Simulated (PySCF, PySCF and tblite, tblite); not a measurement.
# C5H11NO: conformers and averaged spectra, part 3 of 3

PySCF and tblite. Atoms count from 0. The steps go on from the part before.

## Step 12: Shieldings, conformer 1: BLYP/pcSseg-1

Job settings and geometry (Å):

```
{"job": {"xc": "BLYP", "basis": "pcSseg-1", "scf": {"level_shift": 0.2}, "kind": "nmr", "pop": false}, "charge": 0, "multiplicity": 1}
C      2.828689     0.265035    -0.188221
C      1.443811     0.153894    -0.789608
O      1.206315     0.446501    -1.945326
N      0.491749    -0.318954     0.063803
C     -0.892205    -0.501515    -0.325026
C     -1.790279     0.545642     0.323485
C     -1.351472    -1.922852    -0.029114
H      3.240905    -0.737683     0.006660
H      3.480105     0.785330    -0.900027
H      2.811519     0.815087     0.765208
H      0.750549    -0.522035     1.020882
H     -0.891516    -0.339276    -1.413904
H     -1.780011     0.452003     1.422554
H     -2.832711     0.432488    -0.011479
H     -1.453583     1.559387     0.062292
H     -2.385278    -2.079599    -0.372499
H     -1.328830    -2.131868     1.054597
H     -0.705619    -2.656512    -0.533005
```

What it wrote:

```text
final grid: 137336 points
cycle   1  E = -326.7768685906  dE =  6.260e-01  |g| = 1.007e+00  |ddm| = 3.562e+00
cycle   2  E = -326.3637522646  dE =  4.131e-01  |g| = 1.838e+00  |ddm| = 2.399e+00
cycle   3  E = -326.9359432528  dE = -5.722e-01  |g| = 4.548e-01  |ddm| = 1.135e+00
cycle   4  E = -326.9789971413  dE = -4.305e-02  |g| = 1.177e-01  |ddm| = 4.056e-01
cycle   5  E = -326.9823944223  dE = -3.397e-03  |g| = 2.149e-02  |ddm| = 1.321e-01
cycle   6  E = -326.9825024976  dE = -1.081e-04  |g| = 1.563e-02  |ddm| = 3.419e-02
cycle   7  E = -326.9825447463  dE = -4.225e-05  |g| = 5.929e-03  |ddm| = 1.416e-02
cycle   8  E = -326.9825508430  dE = -6.097e-06  |g| = 1.928e-03  |ddm| = 5.318e-03
cycle   9  E = -326.9825515848  dE = -7.418e-07  |g| = 4.925e-04  |ddm| = 2.155e-03
cycle  10  E = -326.9825516495  dE = -6.468e-08  |g| = 1.150e-04  |ddm| = 7.637e-04
cycle  11  E = -326.9825516547  dE = -5.245e-09  |g| = 3.033e-05  |ddm| = 2.556e-04
cycle  12  E = -326.9825516553  dE = -5.973e-10  |g| = 1.182e-05  |ddm| = 9.698e-05
level shift removed, Fock matrix diagonalised once more
converged SCF energy = -326.9825516553

GIAO shielding tensors (ppm)
atom      isotropic    diamagn.    paramagn.     s11        s22        s33       span
  0 C      151.460     249.856     -98.396    121.238    147.787    185.355     64.117
  1 C       12.257     246.722    -234.465    -78.179     30.719     84.230    162.409
  2 O      -95.633     404.499    -500.132   -412.541   -187.043    312.685    725.226
  3 N      100.721     330.176    -229.455      0.039    114.064    188.059    188.020
  4 C      133.433     244.204    -110.771    104.625    144.465    151.210     46.585
  5 C      149.312     246.468     -97.156    129.871    141.622    176.445     46.573
  6 C      149.750     245.330     -95.580    130.483    141.854    176.914     46.430
  7 H       29.355      28.745       0.610     25.964     28.676     33.425      7.461
  8 H       29.778      27.420       2.358     26.296     28.303     34.735      8.439
  9 H       29.674      30.531      -0.857     25.965     29.500     33.557      7.591
 10 H       27.509      38.394     -10.885     23.120     27.395     32.012      8.892
 11 H       26.948      32.911      -5.963     24.054     26.397     30.393      6.339
 12 H       30.639      31.422      -0.783     28.003     28.959     34.954      6.951
 13 H       30.268      29.731       0.537     26.407     27.821     36.577     10.170
 14 H       30.077      31.531      -1.454     26.340     28.389     35.504      9.164
 15 H       30.201      28.753       1.448     26.293     27.883     36.427     10.134
 16 H       30.561      30.578      -0.017     27.895     28.910     34.879      6.984
 17 H       30.188      29.978       0.210     26.538     28.118     35.906      9.368
```

Run time: 25 s. Hardware: 1 thread of Arm Neoverse V2, shared host; peak memory 0.97 GiB.

Key values: HOMO -5.40 eV, LUMO -0.06 eV; dipole 3.52 D.

## Step 13: Shieldings, conformer 2: BLYP/pcSseg-1

Job settings and geometry (Å):

```
{"job": {"xc": "BLYP", "basis": "pcSseg-1", "scf": {"level_shift": 0.2}, "kind": "nmr", "pop": false}, "charge": 0, "multiplicity": 1}
C      2.718046     0.189560    -0.613449
C      1.342758     0.409016    -0.017977
O      1.194694     0.698126     1.155390
N      0.309126     0.286682    -0.892159
C     -1.091684     0.503441    -0.543599
C     -1.347749     1.942871    -0.107802
C     -1.576709    -0.507852     0.490121
H      3.198996     1.168533    -0.761630
H      3.325438    -0.367364     0.112776
H      2.708124    -0.347593    -1.572532
H      0.524680     0.046852    -1.848808
H     -1.646471     0.326570    -1.480433
H     -2.420408     2.101357     0.081562
H     -1.026967     2.650637    -0.887414
H     -0.790090     2.161771     0.813443
H     -1.415579    -1.536835     0.135284
H     -2.651712    -0.373365     0.682537
H     -1.029289    -0.374178     1.433222
```

What it wrote:

```text
final grid: 137336 points
cycle   1  E = -326.7718968477  dE =  6.262e-01  |g| = 1.013e+00  |ddm| = 3.567e+00
cycle   2  E = -326.3513719337  dE =  4.205e-01  |g| = 1.849e+00  |ddm| = 2.400e+00
cycle   3  E = -326.9326845610  dE = -5.813e-01  |g| = 4.553e-01  |ddm| = 1.151e+00
cycle   4  E = -326.9759907486  dE = -4.331e-02  |g| = 1.179e-01  |ddm| = 4.015e-01
cycle   5  E = -326.9793929288  dE = -3.402e-03  |g| = 1.929e-02  |ddm| = 1.284e-01
cycle   6  E = -326.9794943768  dE = -1.014e-04  |g| = 1.525e-02  |ddm| = 3.469e-02
cycle   7  E = -326.9795369920  dE = -4.262e-05  |g| = 5.798e-03  |ddm| = 1.451e-02
cycle   8  E = -326.9795433332  dE = -6.341e-06  |g| = 1.632e-03  |ddm| = 5.932e-03
cycle   9  E = -326.9795439311  dE = -5.978e-07  |g| = 4.359e-04  |ddm| = 2.301e-03
cycle  10  E = -326.9795439961  dE = -6.508e-08  |g| = 8.865e-05  |ddm| = 9.002e-04
cycle  11  E = -326.9795440029  dE = -6.772e-09  |g| = 4.645e-05  |ddm| = 3.617e-04
cycle  12  E = -326.9795440045  dE = -1.580e-09  |g| = 1.825e-05  |ddm| = 1.641e-04
cycle  13  E = -326.9795440048  dE = -3.251e-10  |g| = 1.085e-05  |ddm| = 7.883e-05
level shift removed, Fock matrix diagonalised once more
converged SCF energy = -326.9795440048

GIAO shielding tensors (ppm)
atom      isotropic    diamagn.    paramagn.     s11        s22        s33       span
  0 C      151.087     249.039     -97.953    125.153    145.051    183.056     57.903
  1 C        8.669     248.394    -239.726    -77.210     25.950     77.266    154.476
  2 O     -100.556     406.354    -506.910   -428.938   -199.566    326.836    755.774
  3 N      111.259     330.395    -219.136     12.448    132.666    188.663    176.215
  4 C      122.573     243.036    -120.462     98.871    122.772    146.077     47.205
  5 C      153.701     246.149     -92.448    128.494    155.127    177.482     48.988
  6 C      153.271     247.808     -94.537    128.215    154.317    177.281     49.066
  7 H       29.281      27.389       1.892     26.753     27.611     33.478      6.725
  8 H       29.647      28.340       1.307     26.720     28.039     34.182      7.463
  9 H       30.078      30.364      -0.286     26.046     29.954     34.235      8.189
 10 H       26.415      36.813     -10.398     20.993     28.028     30.224      9.232
 11 H       28.570      31.524      -2.954     25.721     27.490     32.498      6.777
 12 H       30.543      28.912       1.630     26.445     28.723     36.460     10.015
 13 H       30.386      29.585       0.801     26.833     28.394     35.932      9.099
 14 H       28.582      30.638      -2.056     24.205     29.536     32.005      7.800
 15 H       30.344      31.684      -1.341     26.840     28.326     35.865      9.025
 16 H       30.537      30.161       0.376     26.469     28.688     36.454      9.985
 17 H       28.552      31.976      -3.423     24.120     29.506     32.030      7.910
```

Wall time 28 s (1 thread of Arm Neoverse V2, shared host); peak memory 0.97 GiB.

In short: HOMO -5.32 eV, LUMO -0.10 eV; dipole 3.51 D.

## Step 14: The ensemble: properties at BLYP/pcSseg-1

Job settings and geometry (Å):

```
{"job": {"study": "conf", "smiles": "CC(=O)NC(C)C", "search": {"seed": 1536, "n_embed": 90, "ff_keep": 18, "window": 3.0, "nmax": 8, "temps": [220, 260, 298.15, 340, 380], "t_ref": 298.15, "order": 0.0005, "geom": true}, "level": {"nmr": {"xc": "BLYP", "basis": "pcSseg-1", "scf": {"level_shift": 0.2}}, "change": "BLYP/pcSseg-1; level_shift 0.2", "top": 4}, "kind": "conf"}, "charge": 0, "multiplicity": 1}
C      2.828689     0.265035    -0.188221
C      1.443811     0.153894    -0.789608
O      1.206315     0.446501    -1.945326
N      0.491749    -0.318954     0.063803
C     -0.892205    -0.501515    -0.325026
C     -1.790279     0.545642     0.323485
C     -1.351472    -1.922852    -0.029114
H      3.240905    -0.737683     0.006660
H      3.480105     0.785330    -0.900027
H      2.811519     0.815087     0.765208
H      0.750549    -0.522035     1.020882
H     -0.891516    -0.339276    -1.413904
H     -1.780011     0.452003     1.422554
H     -2.832711     0.432488    -0.011479
H     -1.453583     1.559387     0.062292
H     -2.385278    -2.079599    -0.372499
H     -1.328830    -2.131868     1.054597
H     -0.705619    -2.656512    -0.533005
```

What it wrote:

```text
conformer  sym    E(xTB)   E(DFT)   G(298.15 K)  weight  dipole/D
    1     C1      0.000    0.000    0.000   0.9260    3.519
    2     C1      2.348    1.158    1.497   0.0741    3.505

mean shielding (ppm) by class
class atoms           220 K      260 K   298.15 K      340 K      380 K
  0 C  0            151.447     151.44    151.432    151.424    151.417
  1 C  1              12.13     12.061     11.991     11.914     11.843
  2 O  2            -95.807    -95.902    -95.997    -96.103      -96.2
  3 N  3            101.093    101.296    101.501    101.726    101.934
  4 C  4             133.05     132.84    132.629    132.397    132.183
  5 C  5,6          149.671    149.747    149.824    149.909    149.987
  6 H  7,8,9         29.605     29.606     29.607     29.609      29.61
  7 H  10             27.47     27.449     27.428     27.405     27.383
  8 H  11            27.005     27.037     27.068     27.103     27.135
  9 H  12,13,14      30.305     30.295     30.285     30.275     30.265
```

Run time: 53 s. Hardware: 1 thread of Arm Neoverse V2, shared host. This counts the runs that the step sums up.

Against the first level, at 298 K (shifts, ppm; largest changes first):

```csv
atoms,wB97X-D/pcSseg-1 in chloroform,BLYP/pcSseg-1,change
O2,392.7,429.7,+36.9
C1,173.2,163.3,-9.9
N3,154.0,161.1,+7.0
C4,39.7,42.7,+3.0
C0,25.8,23.9,-1.9
H10,4.60,3.93,-0.67
"C5, C6",25.1,25.5,+0.4
H11,4.03,4.29,+0.26
"H7, H8, H9",1.91,1.75,-0.16
"H12, H13, H14 and 3 more",1.07,1.08,+0.00
```

Weights: from PBE0/def2-TZVP in chloroform energies 1: 97 %, 2: 3 %; from BLYP/pcSseg-1 energies 1: 93 %, 2: 7 % (with a dispersion term where the level has one and the same thermal terms, so they don't follow from the SCF energies alone). Times: 2.5 min and 53 s.

## Step 15: Results

This closing draws on all 3 parts.

| quantity | value |
| --- | --- |
| conformers | 2; the first in weight is no. 1 (C1), 97 % at 298 K |
| root-mean-square dipole | 4.62 D |
| averaged ¹³C shifts (wB97X-D/pcSseg-1 in chloroform) | 173.2, 39.7, 25.8, 25.1 ppm |
| averaged ¹H shifts (wB97X-D/pcSseg-1 in chloroform) | 4.60, 4.03, 1.91, 1.07 ppm |

In words: At 298 K conformer 1 holds 97 % of the ensemble (99 % at 220 K, 94 % at 380 K). Against 2 measured ¹³C shifts the average misses by 1.8 ppm, the leading conformer alone by 2.0 ppm. Against 2 measured ¹H shifts the average misses by 0.04 ppm, the leading conformer alone by 0.06 ppm. Vibration is missing from the shifts, so part of that gap is not the functional's. Among vicinal couplings, H10–H11 differs most between the conformers listed (11.9 for no. 1, 8.2 for no. 2; average 11.8 Hz). Where an open-chain amide-type bond turns slowly on the NMR time scale, such averages don't hold. Protons on O, N, S or Se exchange and bind to solvent, so their values hold for the lone molecule only. Going from wB97X-D/pcSseg-1 in chloroform to BLYP/pcSseg-1 moves O2 most, by 36.9 ppm; the energies behind both averages, dispersion terms included where typed, rank the same conformer first.
